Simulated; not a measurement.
# A two-dimensional sheet of MoSe₂ of the 1T type: a line through a two-coordinate scan, part 2 of 2

One line of a two-coordinate grid on a two-dimensional sheet of MoSe₂ of the 1T type (3 atoms in the cell): thickness: height of Se2 above Se3, all heights scaled alike is varied, at lattice constant a of the sheet (both vectors scaled alike) = 3.234 Å.

DFT PBE+D3(BJ), scalar-relativistic, plane waves, PAW. The steps go on from the part before.

## Step 7: The run at (3.234 Å, 3.472 Å)

Input file input.yaml:

```yaml
crystal:
  lattice:
    - [3.234, 0.0, 0.0]
    - [-1.617, 2.8007261559, 0.0]
    - [0.0, 0.0, 32.0]
  atoms:
    - { symbol: Mo, position: [0.0, 0.0, 0.5] }
    - { symbol: Se, position: [0.3333333333, 0.6666666667, 0.55425] }
    - { symbol: Se, position: [0.6666666667, 0.3333333333, 0.44575] }
  periodic: [true, true, false]
basis:
  ecutwfc: 420
kpoints:
  mp_grid: { grid: [15, 15, 1] }
hamiltonian:
  xc: pbe
  pseudopotentials: { kind: paw, paw: { folder: soft_1 } }
  dispersion: d3bj
scf:
  occupations: { method: gaussian, width: 0.1 }
output:
  forces: true
  stress: true
  eigenvalues: true
```

Command:

```
> dft run input.yaml --threads 2 --pin off --max-ram 6144MiB --backend cpu --events-out ev --progress --plain --runs-dir out
```

Standard output (excerpt; [...] marks lines left out):

```text
Warning: RAYON_NUM_THREADS=2 ignored (pool sized by the plan → 2); use --threads N
[...]
Pseudopotentials: kind: paw
Pseudopotential: Mo, paw, valence charge 14, recommended cutoff 420 eV (normal), <dir>
Pseudopotential: Se, paw, valence charge 16, recommended cutoff 420 eV (normal), <dir>
Functional definition: PBE
[...]
Crystal: 3 atoms, lattice volume = 289.842 Å³
Basis set: ecut = 420 eV, 5783 PW (Γ), exchange–correlation on 48×48×432 points (8 copies of the dense FFT grid, shifted against one another)
Bands: 28, of which v1, the nominal top of the filled ones, is band 23 counted from 1 (22 counted from 0)
Symmetry: 12 space group operations
Space group: P-3m1 (ITA 164), of the structure as read, at distance tolerance 6.6e-5 Å
k-points: 27 of 225
[...]
SCF iter   1: F=—  HF=-15897.596611 eV  |F-HF|=—  |Δ(HF+E_count)|=         —  Δρ=3.16e-2  dr2=4.52e0  ethr=3.10e-3  ⟨swp⟩=13.7  Hψ=5147  notcnv=0
[...]
SCF iter   8: F=-15896.621544 eV  HF=-15896.621544 eV  |F-HF|=5.57e-8  |Δ(HF+E_count)|=   3.33e-7  Δρ=3.93e-6  dr2=5.39e-8  ethr=2.17e-10  ⟨swp⟩=14.3  Hψ=5514  notcnv=0
[...]
SCF converged after 8 iterations
Free energy (F): -15896.621544 eV
[...]
E sigma→0 (E₀):  -15896.618886 eV
Entropy (-TS):   -0.005316 eV (-1.772 meV/atom)
Fermi energy:    -4.544014 eV
[...]
--- Forces (eV/Å), atoms counted from 1 ---
  atom   1  Mo     0.00000000     0.00000000     0.00000000
  atom   2  Se    -0.00000000     0.00000000    -0.00061411
  atom   3  Se     0.00000000    -0.00000000     0.00061411
[...]
--- 2D stress c σ (N/m, compression-positive) ---
       -0.006458      -0.000000       0.000000
        0.000000      -0.006458       0.000000
        0.000000       0.000000       0.000000
  P = ½ c Tr σ = -0.0065 N/m
--- Band table (eV; the first three rows and the last of 27) ---
[...]
  ° read free of the cell's end (the report's vacuum.weakly_bound_levels)
```

It took 4.3 s on 2 threads of Intel Xeon 6975P-C (Granite Rapids), shared host; peak memory 0.65 GiB.

This gives work function 4.54 eV.

## Step 8: Point (3.234 Å, 3.547 Å)

Changes to input.yaml since step 7:

```diff
@@ -7,4 +7,4 @@
     - { symbol: Mo, position: [0.0, 0.0, 0.5] }
-    - { symbol: Se, position: [0.3333333333, 0.6666666667, 0.55425] }
-    - { symbol: Se, position: [0.6666666667, 0.3333333333, 0.44575] }
+    - { symbol: Se, position: [0.3333333333, 0.6666666667, 0.555421875] }
+    - { symbol: Se, position: [0.6666666667, 0.3333333333, 0.444578125] }
   periodic: [true, true, false]
```

Command:

```
> dft run input.yaml --threads 2 --pin off --max-ram 6144MiB --backend cpu --events-out ev --progress --plain --runs-dir out
```

Standard output (excerpt; [...] marks lines left out):

```text
[...]
SCF converged after 8 iterations
Free energy (F): -15896.601868 eV
[...]
E sigma→0 (E₀):  -15896.599537 eV
Entropy (-TS):   -0.004662 eV (-1.554 meV/atom)
Fermi energy:    -4.586658 eV
[...]
--- Forces (eV/Å), atoms counted from 1 ---
  atom   1  Mo     0.00000000     0.00000000     0.00000000
  atom   2  Se     0.00000000    -0.00000000    -0.51682922
  atom   3  Se     0.00000000     0.00000000     0.51682922
[...]
--- 2D stress c σ (N/m, compression-positive) ---
       -1.283064      -0.000000       0.000000
       -0.000000      -1.283064      -0.000000
        0.000000       0.000000       0.000000
  P = ½ c Tr σ = -1.2831 N/m
--- Band table (eV; the first three rows and the last of 27) ---
[...]
  ° read free of the cell's end (the report's vacuum.weakly_bound_levels)
```

It took 4.1 s on 2 threads of Intel Xeon 6975P-C (Granite Rapids), shared host; peak memory 0.66 GiB.

This gives work function 4.59 eV.

## Step 9: Grid point (3.234 Å, 3.622 Å)

Changes to input.yaml since step 8:

```diff
@@ -7,4 +7,4 @@
     - { symbol: Mo, position: [0.0, 0.0, 0.5] }
-    - { symbol: Se, position: [0.3333333333, 0.6666666667, 0.555421875] }
-    - { symbol: Se, position: [0.6666666667, 0.3333333333, 0.444578125] }
+    - { symbol: Se, position: [0.3333333333, 0.6666666667, 0.55659375] }
+    - { symbol: Se, position: [0.6666666667, 0.3333333333, 0.44340625] }
   periodic: [true, true, false]
```

Command:

```
> dft run input.yaml --threads 2 --pin off --max-ram 6144MiB --backend cpu --events-out ev --progress --plain --runs-dir out
```

Standard output (excerpt; [...] marks lines left out):

```text
[...]
SCF converged after 8 iterations
Free energy (F): -15896.545139 eV
[...]
E sigma→0 (E₀):  -15896.543027 eV
Entropy (-TS):   -0.004224 eV (-1.408 meV/atom)
Fermi energy:    -4.629773 eV
[...]
--- Forces (eV/Å), atoms counted from 1 ---
  atom   1  Mo     0.00000000     0.00000000     0.00000000
  atom   2  Se     0.00000000    -0.00000000    -0.98866878
  atom   3  Se    -0.00000000     0.00000000     0.98866878
[...]
--- 2D stress c σ (N/m, compression-positive) ---
       -2.391834       0.000000       0.000000
        0.000000      -2.391834       0.000000
        0.000000       0.000000       0.000000
  P = ½ c Tr σ = -2.3918 N/m
--- Band table (eV; the first three rows and the last of 27) ---
[...]
  ° read free of the cell's end (the report's vacuum.weakly_bound_levels)
```

Wall time 4.6 s (2 threads of Intel Xeon 6975P-C (Granite Rapids), shared host); peak memory 0.65 GiB.

From the log: work function 4.63 eV.

## Step 10: The run at (3.234 Å, 3.698 Å)

Changes to input.yaml since step 9:

```diff
@@ -7,4 +7,4 @@
     - { symbol: Mo, position: [0.0, 0.0, 0.5] }
-    - { symbol: Se, position: [0.3333333333, 0.6666666667, 0.55659375] }
-    - { symbol: Se, position: [0.6666666667, 0.3333333333, 0.44340625] }
+    - { symbol: Se, position: [0.3333333333, 0.6666666667, 0.55778125] }
+    - { symbol: Se, position: [0.6666666667, 0.3333333333, 0.44221875] }
   periodic: [true, true, false]
@@ -24 +24,5 @@
   eigenvalues: true
+  write_density: true
+  write_potential: true
+  elf: true
+  volumetric_format: npy
```

Command:

```
> dft run input.yaml --threads 2 --pin off --max-ram 6144MiB --backend cpu --events-out ev --progress --plain --runs-dir out
```

Standard output (excerpt; [...] marks lines left out):

```text
[...]
WARN: The input density's exchange-correlation potential varies sharply where the density is thin. Do not read a vacuum level from v_tot or v_xc, or from such a field of the output density. On a cell that repeats whose density bears no net charge and no dipole along the vacuum's axis use [...]
SCF converged after 8 iterations
Free energy (F): -15896.453263 eV
[...]
E sigma→0 (E₀):  -15896.451308 eV
Entropy (-TS):   -0.003909 eV (-1.303 meV/atom)
Fermi energy:    -4.673645 eV
[...]
--- Forces (eV/Å), atoms counted from 1 ---
  atom   1  Mo     0.00000000     0.00000000     0.00000000
  atom   2  Se     0.00000000    -0.00000000    -1.42179757
  atom   3  Se     0.00000000     0.00000000     1.42179757
[...]
--- 2D stress c σ (N/m, compression-positive) ---
       -3.363499       0.000000       0.000000
        0.000000      -3.363499       0.000000
        0.000000       0.000000       0.000000
  P = ½ c Tr σ = -3.3635 N/m
--- Band table (eV; the first three rows and the last of 27) ---
[...]
  ° read free of the cell's end (the report's vacuum.weakly_bound_levels)
```

Run time: 5.3 s. Hardware: 2 threads of Intel Xeon 6975P-C (Granite Rapids), shared host; peak memory 0.66 GiB.

This gives work function 4.67 eV.

## Step 11: What came out

What follows sums up all 2 parts.

```
thickness: height of Se2 above Se3, all heights scaled alike (Å)  step  energy (meV/atom)  slope (meV/atom per Å)  work function of the top face (eV)
                                                           3.246     3                 66                    −602                                4.43
                                                           3.322     4                 28                    −386                                4.46
                                                           3.397     6                  7                    −186                                4.50
                                                           3.472     7                  0                       0                                4.54
                                                           3.547     8                  7                     172                                4.59
                                                           3.622     9                 25                     330                                4.63
                                                           3.698    10                 56                     474                                4.67
```

Energies count from the lowest point of the line. Slopes come from the forces (and the stress, where the cell changes), not from differences of energies.

| run | outcome |
| --- | --- |
| step 5, run with occupations.method fermi_dirac, occupations.width 0.005 (against step 4) | 0.0 meV/atom |

In words: Of the points computed the energy is lowest at 3.472 Å. Energies and slopes round the minimum, fitted together, put the minimum at 3.4720 Å, with a curvature of about 2400 meV/atom per Å². The highest point computed, at 3.246 Å, lies 66 meV/atom above the lowest. This is one cut through a surface in two coordinates; it holds the lowest point sampled, which need not be a minimum.
